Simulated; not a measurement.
# CdSiTe: the cost of one run

Computed with an electronic-structure code (DFT PBE+D3(BJ), scalar-relativistic, plane waves, PAW, unless a step's input says otherwise).

8 further runs of the same task are left out: 8 set aside as unsound or not needed.

## (1) The structure to begin with

The structure is trigonal, space group P3m1 (No. 156). The conventional cell has a = 4.680 Å, b = 4.680 Å, c = 17.930 Å, α = 90.00°, β = 90.00°, γ = 120.00°. Cd (site symmetry 3m) has 3 Te at 2.75 Å and 1 Si at 2.80 Å as nearest neighbours. Around Te (site symmetry 3m) lie 3 Cd at 2.75 Å. Around Si (site symmetry 3m) lie 1 Cd at 2.80 Å.

Structure file:

```xyz
3
Lattice="4.6795 0.0000 0.0000 -2.3398 4.0526 0.0000 0.0000 0.0000 17.9299" Properties=species:S:1:pos:R:3 pbc="T T T"
Cd    0.0000    2.7017    4.5299
Te    2.3398    1.3509    4.0000
Si    0.0000    2.7017    7.3299
```

This is the geometry of the first run shown, built on a cell relaxed beforehand with the same method.

## (2) The scan

Atoms count from 1 in the order of the input.

Si is moved over the surface cell at a fixed height above a rigid substrate; the origin of the map has the adsorbate above Cd1; the height is held at 2.80 Å.

First coordinate, position of Si3 along the first surface vector, from above Cd1: 9 values from 0.000 to 0.889, periodic. Second coordinate, position of Si3 along the second surface vector, from above Cd1: 9 values from 0.000 to 0.889, periodic.

Nothing else is relaxed. Points are written as (first, second).

The two vectors of the plane (Å): (4.679, 0.000, 0.000); (-2.340, 4.053, 0.000).

## (3) Grid point (0/9, 0/9) of the map's two axes

The cell repeats along c, and a dipole correction in the vacuum removes the field between the copies.

File input.yaml:

```yaml
crystal:
  lattice:
    - [4.6795477151, 0.0, 0.0]
    - [-2.3397738575, 4.0526071995, 0.0]
    - [0.0, 0.0, 17.9299487853]
  atoms:
    - { symbol: Cd, position: [0.3333333333, 0.6666666667, 0.2526470566] }
    - { symbol: Te, position: [0.6666666667, 0.3333333333, 0.2230904309] }
    - { symbol: Si, position: [0.3333333333, 0.6666666667, 0.4088103582], spin: 2.0 }
basis:
  ecutwfc: 420
kpoints:
  mp_grid: { grid: [6, 6, 1] }
hamiltonian:
  xc: pbe
  pseudopotentials: { kind: paw, paw: { folder: soft_1 } }
  dispersion: d3bj
scf:
  occupations: { method: gaussian, width: 0.05 }
output:
  forces: true
  eigenvalues: true
  populations: true
magnetization:
  spin_polarized: true
efield:
  axis: 3
  dipole_correction: true
  ramp_width: 0.04
```

Started as:

```bash
dft run input.yaml --threads 1 --pin off --max-ram 3072MiB --backend cpu --events-out ev --progress --plain --runs-dir out
```

What time and memory should one allow on 1 thread of Intel Xeon Platinum 8259CL at 2.50GHz (Skylake/Cascade Lake), shared host?

About 22 s, with a peak of 0.55 GiB.
